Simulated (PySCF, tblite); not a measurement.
**C7H9BO2: geometry, infrared bands and NMR shifts**

Wanted: the infrared bands and NMR shifts of C7H9BO2 (`OB(O)C1=C[C@@H]2C=C[C@@H]2C1`), by calculation.

Computed with tblite 0.8.0 and PySCF 2.14.0, with density-fitted response routines of our own, on a single molecule in the gas phase. Atoms count from 0, in the outputs and in this text.

### 1 Starting geometry

19 atoms, charge 0, multiplicity 1; geometry from: force field or distance geometry start.

Bonds of the start (Å): O0–B1 1.48, B1–O2 1.46, B1–C3 1.57, C3–C4 1.33, C4–C5 1.50, C5–C6 1.49, C6–C7 1.40, C7–C8 1.50, C8–C9 1.53, C9–C3 1.48, C8–C5 1.43, O0–H10 0.99, O2–H11 0.99, C4–H12 1.08, C5–H13 1.11, C6–H14 1.08, C7–H15 1.08, C8–H16 1.12, C9–H17 1.11, C9–H18 1.12.

### 2 Optimising the geometry with GFN2-xTB

Job settings and geometry (Å):

```
{"job": {"kind": "relax", "xc": "GFN2-xTB", "basis": "xTB"}, "charge": 0, "multiplicity": 1}
O      3.258100    -0.812600     0.202400
B      2.324900     0.327400     0.108000
O      2.866800     1.667000    -0.076400
C      0.780200     0.106900     0.245200
C      0.205400    -1.080800     0.448100
C     -1.284300    -0.953800     0.508600
C     -1.950100    -1.243600    -0.797300
C     -2.223900     0.114200    -0.971800
C     -1.567300     0.439400     0.332200
C     -0.237600     1.185300     0.189900
H      3.344200    -1.126200    -0.732500
H      2.882200     1.784000    -1.061300
H      0.736900    -2.020100     0.515800
H     -1.754100    -1.425500     1.394300
H     -2.139000    -2.138400    -1.367200
H     -2.722700     0.690000    -1.738800
H     -2.272900     0.873800     1.084300
H     -0.165700     1.730900    -0.778600
H     -0.090900     1.891400     1.040900
```

Run with:

```bash
$ OMP_NUM_THREADS=1 python probes_run.py task.json out
```

One launch serves the whole session: the jobs run in the order shown.

Output:

```text
step      E/eV     max force
  0    -786.14885    4.383
  1    -786.70338    2.117
  2    -786.81602    0.954
  3    -786.86535    0.690
  4    -786.89169    0.538
  5    -786.93173    0.418
  6    -786.95721    0.464
  7    -786.98631    0.516
  8    -787.01198    0.421
  9    -787.04727    0.621
 10    -787.09130    0.732
 11    -787.14686    0.859
 12    -787.23172    1.023
 13    -787.28660    1.606
 14    -787.14301    3.134
 15    -787.43743    0.686
 16    -787.49569    0.590
 17    -787.61969    1.256
 18    -787.67380    0.475
 19    -787.71594    0.451
 20    -787.76183    0.449
 21    -787.78580    0.403
 22    -787.80902    0.321
 23    -787.82923    0.281
 24    -787.84350    0.301
 25    -787.85780    0.286
 26    -787.86914    0.283
 27    -787.87667    0.213
 28    -787.88072    0.164
 29    -787.88355    0.168
 30    -787.88550    0.105
 31    -787.88682    0.095
 32    -787.88772    0.074
 33    -787.88856    0.066
 34    -787.88940    0.066
 35    -787.89017    0.083
 36    -787.89100    0.094
 37    -787.89216    0.091
 38    -787.89379    0.101
 39    -787.89555    0.097
 40    -787.89704    0.108
 41    -787.89830    0.113
 42    -787.89954    0.086
 43    -787.90071    0.078
 44    -787.90154    0.057
 45    -787.90204    0.058
 46    -787.90249    0.065
 47    -787.90309    0.061
 48    -787.90379    0.063
 49    -787.90439    0.066
 50    -787.90480    0.051
 51    -787.90513    0.045
 52    -787.90545    0.038
 53    -787.90579    0.038
 54    -787.90616    0.052
 55    -787.90658    0.062
 56    -787.90705    0.059
 57    -787.90747    0.048
 58    -787.90776    0.033
 59    -787.90795    0.030
 60    -787.90811    0.027
 61    -787.90828    0.027
 62    -787.90845    0.032
 63    -787.90863    0.040
 64    -787.90884    0.040
 65    -787.90912    0.037
 66    -787.90946    0.043
 67    -787.90981    0.041
 68    -787.91016    0.049
 69    -787.91055    0.051
 70    -787.91100    0.043
 71    -787.91145    0.048
 72    -787.91177    0.039
 73    -787.91197    0.028
 74    -787.91209    0.028
 75    -787.91219    0.020
 76    -787.91226    0.015
 77    -787.91230    0.014
 78    -787.91232    0.012
 79    -787.91234    0.009
```

Along the way: (not every step is listed)

| step | energy from step 0 (eV) | largest force (eV/Å) |
| --- | --- | --- |
| 0 | 0.0000 | 4.3828 |
| 1 | -0.5545 | 2.1168 |
| 2 | -0.6672 | 0.9541 |
| 3 | -0.7165 | 0.6904 |
| 4 | -0.7428 | 0.5383 |
| 5 | -0.7829 | 0.4182 |
| 6 | -0.8084 | 0.4640 |
| 7 | -0.8375 | 0.5156 |
| 8 | -0.8631 | 0.4214 |
| 14 | -0.9942 | 3.1336 |
| 20 | -1.6130 | 0.4494 |
| 26 | -1.7203 | 0.2829 |
| 32 | -1.7389 | 0.0745 |
| 38 | -1.7449 | 0.1013 |
| 44 | -1.7527 | 0.0571 |
| 50 | -1.7559 | 0.0507 |
| 56 | -1.7582 | 0.0588 |
| 62 | -1.7596 | 0.0324 |
| 68 | -1.7613 | 0.0491 |
| 74 | -1.7632 | 0.0282 |
| 75 | -1.7633 | 0.0199 |
| 76 | -1.7634 | 0.0150 |
| 77 | -1.7634 | 0.0139 |
| 78 | -1.7635 | 0.0117 |
| 79 | -1.7635 | 0.0092 |

Distances of close pairs at the start and the end, largest changes first:

| bond | before (Å) | after (Å) | change (Å) |
| --- | --- | --- | --- |
| C5–C8 | 1.433 | 1.560 | +0.127 |
| O0–B1 | 1.476 | 1.359 | -0.117 |
| B1–O2 | 1.457 | 1.359 | -0.097 |
| C6–C7 | 1.396 | 1.328 | -0.068 |
| O2–H11 | 0.992 | 0.958 | -0.034 |
| O0–H10 | 0.990 | 0.959 | -0.031 |
| C8–H16 | 1.119 | 1.089 | -0.030 |
| C3–C9 | 1.484 | 1.513 | +0.030 |

The next job starts from the end point, and lists it.

### 3 Vibrational analysis with GFN2-xTB

Job settings and geometry (Å):

```
{"job": {"kind": "ir", "xc": "GFN2-xTB", "basis": "xTB"}, "charge": 0, "multiplicity": 1}
O      3.091297    -0.786109    -0.101353
B      2.246930     0.277351    -0.158509
O      2.658911     1.538554    -0.454010
C      0.727027     0.044924     0.128786
C      0.140410    -1.127466     0.380627
C     -1.336100    -1.023157     0.558523
C     -2.113607    -1.224916    -0.725014
C     -2.344432     0.070777    -0.900888
C     -1.631352     0.495023     0.357911
C     -0.275973     1.177972     0.154640
H      4.016132    -0.614543    -0.285783
H      3.592791     1.660136    -0.630255
H      0.653873    -2.072529     0.420230
H     -1.721129    -1.527879     1.445068
H     -2.344941    -2.116767    -1.279339
H     -2.839804     0.648157    -1.661029
H     -2.254762     0.978616     1.108356
H     -0.238040     1.742995    -0.778099
H     -0.037035     1.868111     0.965749
```

Output:

```text
mode    cm-1     km/mol
  1      37.2      0.11
  2      81.9      2.77
  3     121.2      4.52
  4     193.1      2.70
  5     257.5      5.88
  6     323.1      8.30
  7     371.1      1.64
  8     405.2      5.83
  9     472.6      6.64
 10     517.9      1.76
 11     551.9     36.36
 12     559.4     59.72
 13     598.7    319.99
 14     682.1      0.75
 15     788.8     18.18
 16     820.7      0.61
 17     829.1      6.55
 18     842.1      9.98
 19     866.5      8.21
 20     902.7      1.09
 21     922.1     38.39
 22     925.5    202.38
 23     952.1     72.77
 24     971.7      0.87
 25    1020.2      1.69
 26    1034.4      3.83
 27    1051.0      0.32
 28    1074.8      1.96
 29    1105.5      8.70
 30    1138.9      4.17
 31    1153.9      1.06
 32    1170.3      1.15
 33    1207.5     18.70
 34    1229.4     62.55
 35    1236.9    314.49
 36    1255.2     70.39
 37    1264.5     93.33
 38    1288.4     22.51
 39    1313.1    126.48
 40    1465.8      3.98
 41    1656.0     43.22
 42    1659.8     18.87
 43    2954.7     53.26
 44    2959.3     19.47
 45    2978.6     79.74
 46    2986.9     42.90
 47    3101.4     34.86
 48    3118.6     50.44
 49    3121.0     71.65
 50    3594.8      3.59
 51    3601.7      1.90
```

The strongest bands and the atoms that carry them (share of the mass-weighted mode):

| cm⁻¹ | km/mol | atoms |
| --- | --- | --- |
| 599 | 320.0 | B1 47 %, H11 16 %, H10 12 %, O2 10 % |
| 926 | 202.4 | H10 42 %, H11 34 % |
| 952 | 72.8 | H11 25 %, O2 24 %, O0 23 %, H10 16 % |
| 1237 | 314.5 | B1 49 %, C5 13 % |
| 1264 | 93.3 | H17 18 %, C9 17 %, B1 16 %, H18 14 % |
| 1313 | 126.5 | B1 29 %, C3 27 %, C9 16 % |
| 2979 | 79.7 | H16 75 %, H17 14 % |
| 3121 | 71.7 | H14 42 %, H15 35 %, H12 14 % |

### 4 Nuclear shieldings: PBE0/pcSseg-1

The job, as its differences from that of step 3:

```diff
@@ -1,2 +1,2 @@
-{"job": {"kind": "ir", "xc": "GFN2-xTB", "basis": "xTB"}, "charge": 0, "multiplicity": 1}
+{"job": {"kind": "nmr", "xc": "PBE0", "basis": "pcSseg-1"}, "charge": 0, "multiplicity": 1}
 O      3.091297    -0.786109    -0.101353
```

Level: GIAO PBE0/pcSseg-1 NMR shielding, non-relativistic, gas phase.

Output:

```text
coarse grid: 16440 points
cycle   1  E = -446.6939587353  dE =  1.825e+00  |g| = 9.077e-01  |ddm| = 4.066e+00
cycle   2  E = -446.5956866404  dE =  9.827e-02  |g| = 1.189e+00  |ddm| = 1.454e+00
cycle   3  E = -446.8524290580  dE = -2.567e-01  |g| = 8.077e-02  |ddm| = 8.363e-01
cycle   4  E = -446.8533622925  dE = -9.332e-04  |g| = 4.752e-02  |ddm| = 1.063e-01
cycle   5  E = -446.8538617629  dE = -4.995e-04  |g| = 1.864e-02  |ddm| = 5.752e-02
cycle   6  E = -446.8539432948  dE = -8.153e-05  |g| = 4.851e-03  |ddm| = 1.968e-02
cycle   7  E = -446.8539488470  dE = -5.552e-06  |g| = 8.001e-04  |ddm| = 5.144e-03
final grid: 160432 points
cycle   8  E = -446.9327163468  dE = -5.068e-05  |g| = 1.021e-02  |ddm| = 4.528e-02
cycle   9  E = -446.9326989733  dE =  1.737e-05  |g| = 1.378e-02  |ddm| = 2.098e-02
cycle  10  E = -446.9327410927  dE = -4.212e-05  |g| = 8.392e-04  |ddm| = 1.167e-02
cycle  11  E = -446.9327412293  dE = -1.366e-07  |g| = 3.418e-04  |ddm| = 9.654e-04
cycle  12  E = -446.9327412522  dE = -2.291e-08  |g| = 1.257e-04  |ddm| = 3.829e-04
cycle  13  E = -446.9327412557  dE = -3.512e-09  |g| = 4.653e-05  |ddm| = 1.420e-04
cycle  14  E = -446.9327412562  dE = -4.925e-10  |g| = 1.127e-05  |ddm| = 4.987e-05
converged SCF energy = -446.9327412562

GIAO shielding tensors (ppm)
atom      isotropic    diamagn.    paramagn.     s11        s22        s33       span
  0 O      222.653     384.615    -161.962    139.307    259.630    269.023    129.716
  1 B       76.599     194.948    -118.349     66.467     71.005     92.323     25.856
  2 O      217.426     384.902    -167.476    137.559    256.575    258.144    120.584
  3 C       41.829     255.290    -213.461    -58.985     47.353    137.119    196.103
  4 C       30.387     251.688    -221.301    -85.837     34.460    142.539    228.376
  5 C      125.930     250.032    -124.102     96.712    131.132    149.946     53.234
  6 C       32.928     254.636    -221.708    -74.794     32.402    141.177    215.971
  7 C       37.563     254.452    -216.888    -67.427     32.857    147.259    214.686
  8 C      139.034     248.784    -109.750    111.848    147.613    157.639     45.791
  9 C      148.635     244.890     -96.255    133.247    147.300    165.357     32.110
 10 H       28.627      29.435      -0.808     23.002     24.045     38.834     15.831
 11 H       28.562      29.455      -0.894     22.963     24.106     38.615     15.652
 12 H       24.792      32.458      -7.666     22.503     24.289     27.585      5.081
 13 H       27.905      31.071      -3.166     24.437     26.693     32.585      8.148
 14 H       25.040      31.557      -6.517     23.632     25.204     26.282      2.650
 15 H       25.328      31.395      -6.067     24.075     25.211     26.698      2.623
 16 H       28.434      30.933      -2.499     24.212     27.357     33.734      9.522
 17 H       29.287      29.870      -0.583     24.827     29.372     33.663      8.835
 18 H       29.099      30.154      -1.055     24.272     28.589     34.435     10.163
```

It took 74 s on 1 thread of Arm Neoverse N1, shared host; peak memory 0.95 GiB.

The references, computed at this level on geometries of the same kind, shield at (ppm): 1H TMS 31.72, 13C TMS 186.9, 17O H2O 336.1, 11B BF3·OEt2 100.1. Their shielding less the atom's gives the shift. The references are single molecules in the gas phase, so shifts against H2O, NH3, PH3, H3PO4 or CFCl3 are not on the usual liquid scales and can be off by tens of ppm. Atoms listed in one row are averaged.

| atoms | environment | σ (ppm) | δ (ppm) | δ scaled to CDCl3 |
| --- | --- | --- | --- | --- |
| C4 | alkene CH | 30.4 | 156.5 | 150.9 |
| C6 | alkene CH | 32.9 | 154.0 | 148.4 |
| C7 | alkene CH | 37.6 | 149.4 | 143.9 |
| C3 | fully substituted alkene carbon | 41.8 | 145.1 | 139.7 |
| C5 | allylic sp3 CH | 125.9 | 61.0 | 57.6 |
| C8 | allylic sp3 CH | 139.0 | 47.9 | 44.8 |
| C9 | allylic sp3 CH2 | 148.6 | 38.3 | 35.5 |
| H12 | hydrogen on an alkene CH | 24.79 | 6.92 | 6.63 |
| H14 | hydrogen on an alkene CH | 25.04 | 6.68 | 6.40 |
| H15 | hydrogen on an alkene CH | 25.33 | 6.39 | 6.13 |
| H13 | hydrogen on an allylic sp3 CH | 27.91 | 3.81 | 3.70 |
| H16 | hydrogen on an allylic sp3 CH | 28.43 | 3.28 | 3.20 |
| H10, H11 | hydrogen on an oxygen bonded to B | 28.59 | 3.12 | – |
| H18 | hydrogen on an allylic sp3 CH2 | 29.10 | 2.62 | 2.57 |
| H17 | hydrogen on an allylic sp3 CH2 | 29.29 | 2.43 | 2.40 |
| O0, O2 | oxygen bonded to B, H | 220.0 | 116.0 | – |
| B1 | boron bonded to C, 2 O | 76.6 | 23.5 | – |

The scaled column applies a straight-line fit of computed shieldings to shifts measured in CDCl3 (root-mean-square error 0.16 ppm for H, 1.9 ppm for C).

Charges from the same density, by scheme (e):

| atoms | Mulliken | IAO | Hirshfeld | ESP fit |
| --- | --- | --- | --- | --- |
| O0, O2 | -0.41 | -0.55 | -0.26 | -0.73 |
| B1 | 0.57 | 0.48 | 0.23 | 0.62 |
| C3 | -0.35 | -0.15 | -0.08 | -0.01 |
| C4 | -0.01 | -0.12 | -0.04 | -0.34 |
| C5 | -0.19 | -0.12 | -0.03 | 0.19 |
| C6 | -0.05 | -0.15 | -0.05 | -0.25 |
| C7 | -0.05 | -0.16 | -0.05 | -0.24 |
| C8 | -0.23 | -0.11 | -0.03 | -0.07 |
| C9 | -0.06 | -0.26 | -0.08 | -0.11 |

Mayer bond orders: O0–B1 1.24, B1–O2 1.23, B1–C3 0.89, C3–C4 1.84, C4–C5 1.01, C5–C6 0.99, C6–C7 1.80, C7–C8 1.00, C8–C9 1.00, C9–C3 1.03, C8–C5 0.99.

Ring of atoms C3, C4, C5, C8, C9: NICS(0) -1.1, NICS(1) -2.7, NICS(1)zz -2.4 ppm (means of both faces).

Ring of atoms C5, C6, C7, C8: NICS(0) 0.7, NICS(1) -2.2, NICS(1)zz 1.1 ppm (means of both faces).

### 5 What came out

| quantity | value |
| --- | --- |
| strongest single infrared mode (GFN2-xTB) | 599 cm⁻¹, 320 km/mol |
| zero-point energy (GFN2-xTB) | 92.5 kcal/mol |
| 13C shifts against TMS (PBE0/pcSseg-1) | 156.5, 154.0, 149.4, 145.1, 61.0, 47.9, 38.3 ppm |
| 1H shifts against TMS (PBE0/pcSseg-1, means over atoms taken as alike) | 6.92, 6.68, 6.39, 3.81, 3.28, 3.12, 2.62, 2.43 ppm |
| 17O shifts against H2O (PBE0/pcSseg-1, means over atoms taken as alike) | 116.0 ppm |
| 11B shifts against BF3·OEt2 (PBE0/pcSseg-1) | 23.5 ppm |

In words: Relaxing lowered the energy by 1.763 eV in 79 steps; the close pair that moved most is C5–C8, from 1.433 to 1.560 Å. No mode is imaginary among the 51: a minimum at this level. The strongest single mode, at 599 cm⁻¹, is spread over several atoms, B1, H11, H10, O2 among them. Unscaled tight-binding wavenumbers are off by several per cent, some by more. Its intensities can rank the bands wrongly. At PBE0/pcSseg-1: The largest span, 228 ppm, is at C4, where the paramagnetic term is -221 ppm.
